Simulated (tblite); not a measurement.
# GFN2-xTB run of C3H4Cd (CdMe(CCH))

Aim: the electronic atomisation energy of C3H4Cd (CdMe(CCH)) at GFN2-xTB, from 4 runs. 

The results are computed with tblite 0.8.0.

17 further runs of the same task are left out: 17 set aside as unsound or not needed.

**1. The molecule**

C3H4Cd has 8 atoms, charge 0, and is taken as a singlet. As SMILES, `C#[C][Cd][CH3]`. The shape was relaxed beforehand at GFN2-xTB.

Bond lengths: Cd1–C2 2.174 Å, Cd1–C6 2.141 Å, C6–C7 1.205 Å, C2–H3 1.090 Å, C2–H4 1.090 Å, C2–H5 1.090 Å, C7–H8 1.057 Å. Angles: C2–Cd1–C6 179.2°, Cd1–C6–C7 179.9°, Cd1–C2–H3 111.4°, Cd1–C2–H4 111.5°, Cd1–C2–H5 111.3°, C6–C7–H8 180.0°, H3–C2–H4 107.5°, H3–C2–H5 107.5°, H4–C2–H5 107.5°.

**2. Vibrational wavenumbers at GFN2-xTB**

Contents of start.xyz:

```xyz
8
start geometry
Cd     0.008589     0.015347     0.000467
C     -0.004908    -0.019059     2.174322
H     -0.840194     0.553902     2.575966
H      0.910612     0.404184     2.586339
H     -0.094116    -1.037009     2.553033
C      0.007681     0.023877    -2.140897
C      0.006634     0.027717    -3.346107
H      0.005682     0.031040    -4.403123
```

Contents of job.py:

```python
"""GFN2-xTB harmonic vibrations"""
import json
import numpy as np
from tblite.interface import Calculator
from tblite.interface import symbols_to_numbers
from ase.data import atomic_masses

symbols = list(map(str, np.loadtxt("start.xyz", skiprows=2, usecols=0, dtype=str, ndmin=1)))
numbers = np.array(symbols_to_numbers(symbols))
positions = np.loadtxt("start.xyz", skiprows=2, usecols=(1, 2, 3), ndmin=2) / 0.5291772

xtb = Calculator("GFN2-xTB", numbers, positions, charge=0, uhf=0)
xtb.set("verbosity", 0)
xtb.set("accuracy", 0.01)
wfn = xtb.singlepoint()
h = 0.005  # bohr
n = positions.size
H, D = np.zeros((n, n)), np.zeros((n, 3))
for a in range(n):
    g, d = [], []
    for sign in (1, -1):
        x = positions.ravel().copy()
        x[a] += sign * h
        xtb.update(x.reshape(-1, 3))
        y = xtb.singlepoint()
        g.append(y.get('gradient').ravel())
        d.append(y.get('dipole'))
    H[a], D[a] = (g[0] - g[1]) / (2 * h), (d[0] - d[1]) / (2 * h)
mass = np.repeat(atomic_masses[numbers], 3)
H = (H + H.T) / 2 / np.sqrt(np.outer(mass, mass))
# project out translations and rotations
com = positions - atomic_masses[numbers] @ positions / atomic_masses[numbers].sum()
T = [np.tile(v, len(numbers)) for v in np.eye(3)] + [np.cross(com, v).ravel() for v in np.eye(3)]
U, sv, _ = np.linalg.svd((np.array(T) * np.sqrt(mass)).T)
Q = U[:, (sv > 1e-3 * sv.max()).sum():]
w, V = np.linalg.eigh(Q.T @ H @ Q)
freq = np.sign(w) * np.sqrt(np.abs(w)) * 5140.487
inten = (((Q @ V).T / np.sqrt(mass)) @ D) ** 2
inten = inten.sum(axis=1) * 974.88
print(f"E = {wfn.get('energy'):.8f} Eh, max gradient {np.abs(wfn.get('gradient')).max():.2e} Eh/bohr")
print("mode   frequency/cm^-1   IR/(km/mol)")
for i, (v, s) in enumerate(zip(freq, inten), 1):
    print(f"{i:4d} {v:14.2f} {s:14.3f}")
zpe = freq[freq > 0].sum() / 2 / 219474.63
print(f"imaginary modes: {(freq < -10).sum()}, zero-point energy {zpe:.6f} Eh = {zpe * 627.5095:.4f} kcal/mol")
out = {k: np.asarray(wfn.get(k)).tolist() for k in ("energy", "gradient", "charges", "dipole", "orbital-energies", "orbital-occupations")}
out.update(symbols=symbols, positions=(positions * 0.529177210903).tolist(), frequencies=freq.tolist(), intensities=inten.tolist(), zpe=zpe)
json.dump(out, open("results.json", "w"))
```

On the command line:

```console
python job.py
```

What it wrote:

```text
E = -8.89466918 Eh, max gradient 2.37e-05 Eh/bohr
mode   frequency/cm^-1   IR/(km/mol)
   1           8.27          4.145
   2           8.49          4.135
   3         109.09         21.357
   4         109.14         21.379
   5         304.23         28.278
   6         396.61         74.058
   7         565.01         74.824
   8         565.30         74.791
   9         671.84         26.642
  10         671.84         26.654
  11        1251.04          1.153
  12        1495.86          0.869
  13        1496.02          0.880
  14        2153.66          1.380
  15        2983.75         61.898
  16        2985.39         61.585
  17        2995.98         42.030
  18        3286.78         36.031
imaginary modes: 0, zero-point energy 0.050253 Eh = 31.5339 kcal/mol
```

Wall time 0.77 s (1 thread of Intel Xeon at 2.50GHz (Skylake/Cascade Lake), shared host).

**3. The C atom: a single-point energy at GFN2-xTB**

Contents of job.py:

```python
import json
import numpy as np
from tblite.interface import Calculator

symbols = ["C"]
numbers = np.array([6])
positions = np.array([
    [0.000000, 0.000000, 0.000000],
]) / 0.52917721

calc = Calculator("GFN2-xTB", numbers, positions, charge=0, uhf=2)
calc.set("verbosity", 0)
calc.set("accuracy", 0.1)
calc.add("spin-polarization", 1.0)
wfn = calc.singlepoint()

print(f"Energy: {wfn.get('energy') * 627.5095:.8f} kcal/mol")
eps = np.atleast_2d(wfn.get("orbital-energies")) * 27.211386
occ = np.atleast_2d(wfn.get("orbital-occupations"))
filled = occ.sum(axis=0) if eps.shape[0] == 1 else occ[0]
homo = np.nonzero(filled > 0.5)[0].max()
print("  MO   occupation   energy/eV")
for i in range(max(0, homo - 4), min(eps.shape[1], homo + 5)):
    print(f"{i + 1:4d} {filled[i]:10.4f} {eps[0, i]:12.4f}")
mu = wfn.get("dipole") * 2.541746
print(f"dipole: {np.linalg.norm(mu):.4f} D, components " + " ".join(f"{c:.4f}" for c in mu))
q = wfn.get("charges")
print("Charges:", " ".join(f"{s}{i + 1}={c:+.4f}" for i, (s, c) in enumerate(zip(symbols, q))))
out = {k: np.asarray(wfn.get(k)).tolist() for k in ("energy", "gradient", "charges", "dipole", "orbital-energies", "orbital-occupations")}
out.update(symbols=symbols, positions=(positions * 0.529177210903).tolist())
json.dump(out, open("results.json", "w"))
```

Run the same way, it converges to -1.83865 Eh (log not shown).

**4. The Cd atom: a single-point energy at GFN2-xTB**

Contents of calc.py:

```python
import json
import numpy as np
from ase import Atoms
from ase.units import Bohr
from tblite.ase import TBLite
from ase.units import Hartree
from ase.units import Debye

atoms = Atoms(["Cd"], positions=Bohr * np.array([
    [0.000000, 0.000000, 0.000000],
]))
start = atoms.get_positions()

atoms.calc = TBLite(method="GFN2-xTB", multiplicity=1, accuracy=0.1)
print(f"Energy: {atoms.get_potential_energy() / Hartree:.6f} Eh")
print(f"Dipole: {np.linalg.norm(atoms.get_dipole_moment()) / Debye:.4f} D")
print("Charges:", np.round(atoms.get_charges(), 4))
json.dump(dict(energy=atoms.get_potential_energy(), forces=atoms.get_forces().tolist(), dipole=atoms.get_dipole_moment().tolist(), charges=atoms.get_charges().tolist(),
               symbols=atoms.get_chemical_symbols(), start=start.tolist(), final=atoms.positions.tolist()), open("results.json", "w"))
```

Run the same way, it converges to -0.53304 Eh (log not shown).

**5. The H atom: a single-point energy at GFN2-xTB**

Contents of xtb_job.py:

```python
# GFN2-xTB single point
import json
import numpy as np
from tblite.interface import Calculator

symbols = ["H"]
numbers = np.array([1])
positions = np.array([  # bohr
    [0.000000, 0.000000, 0.000000],
])

calc = Calculator("GFN2-xTB", numbers, positions, charge=0, uhf=1)
calc.set("verbosity", 0)
calc.set("accuracy", 0.1)
calc.add("spin-polarization", 1.0)
result = calc.singlepoint()

print(f"Total energy: {result.get('energy') * 627.5095:.8f} kcal/mol")
eps = np.atleast_2d(result.get("orbital-energies")) * 27.211386
occ = np.atleast_2d(result.get("orbital-occupations"))
filled = occ.sum(axis=0) if eps.shape[0] == 1 else occ[0]
homo = np.nonzero(filled > 0.5)[0].max()
print(f"HOMO {eps[0, homo]:.4f} eV")
if homo + 1 < eps.shape[1]:
    print(f"LUMO {eps[0, homo + 1]:.4f} eV, gap {eps[0, homo + 1] - eps[0, homo]:.4f} eV")
mu = result.get("dipole") * 2.541746
print(f"Dipole moment: {np.linalg.norm(mu):.4f} D, components " + " ".join(f"{c:.4f}" for c in mu))
q = result.get("charges")
print("Charges:", " ".join(f"{s}{i + 1}={c:+.4f}" for i, (s, c) in enumerate(zip(symbols, q))))
out = {k: np.asarray(result.get(k)).tolist() for k in ("energy", "gradient", "charges", "dipole", "orbital-energies", "orbital-occupations")}
out.update(symbols=symbols, positions=(positions * 0.529177210903).tolist())
json.dump(out, open("results.json", "w"))
```

Run the same way, it converges to -0.42930 Eh (log not shown).

**6. What came out**

At GFN2-xTB:

| quantity | value |
| --- | --- |
| molecule: total energy | -8.89467 Eh |
| molecule: dipole moment | 1.33 D |
| molecule: HOMO energy | -9.66 eV |
| molecule: LUMO energy | -5.09 eV |
| molecule: HOMO–LUMO gap | 4.57 eV |
| molecule: largest force on an atom | 0.002 eV/Å |
| molecule: lowest harmonic wavenumber | 8 cm⁻¹ |
| molecule: highest harmonic wavenumber | 3287 cm⁻¹ |
| molecule: zero-point energy | 131.9 kJ/mol |
| C atom: total energy | -1.83865 Eh |
| C atom: dipole moment | 0.00 D |
| C atom: HOMO energy (as the program lists it) | -14.11 eV |
| C atom: largest force on an atom | 0.000 eV/Å |
| Cd atom: total energy | -0.53304 Eh |
| Cd atom: dipole moment | 0.00 D |
| Cd atom: largest force on an atom | 0.000 eV/Å |
| H atom: total energy | -0.42930 Eh |
| H atom: dipole moment | 0.00 D |
| H atom: HOMO energy (as the program lists it) | -12.66 eV |
| H atom: largest force on an atom | 0.000 eV/Å |
| electronic atomisation energy | 30.708 eV |

In words: Taking the molecule apart into free atoms costs 30.71 eV (708 kcal/mol), before zero-point energy and without spin-orbit coupling. Tight-binding and semi-empirical models aren't fitted to free atoms, so this value can be far from the true one. All 18 modes (molecule) are real, though the softest (8 cm⁻¹) is within numerical noise. Mulliken charges (molecule) run from -0.23 on C2 to +0.33 on Cd1.
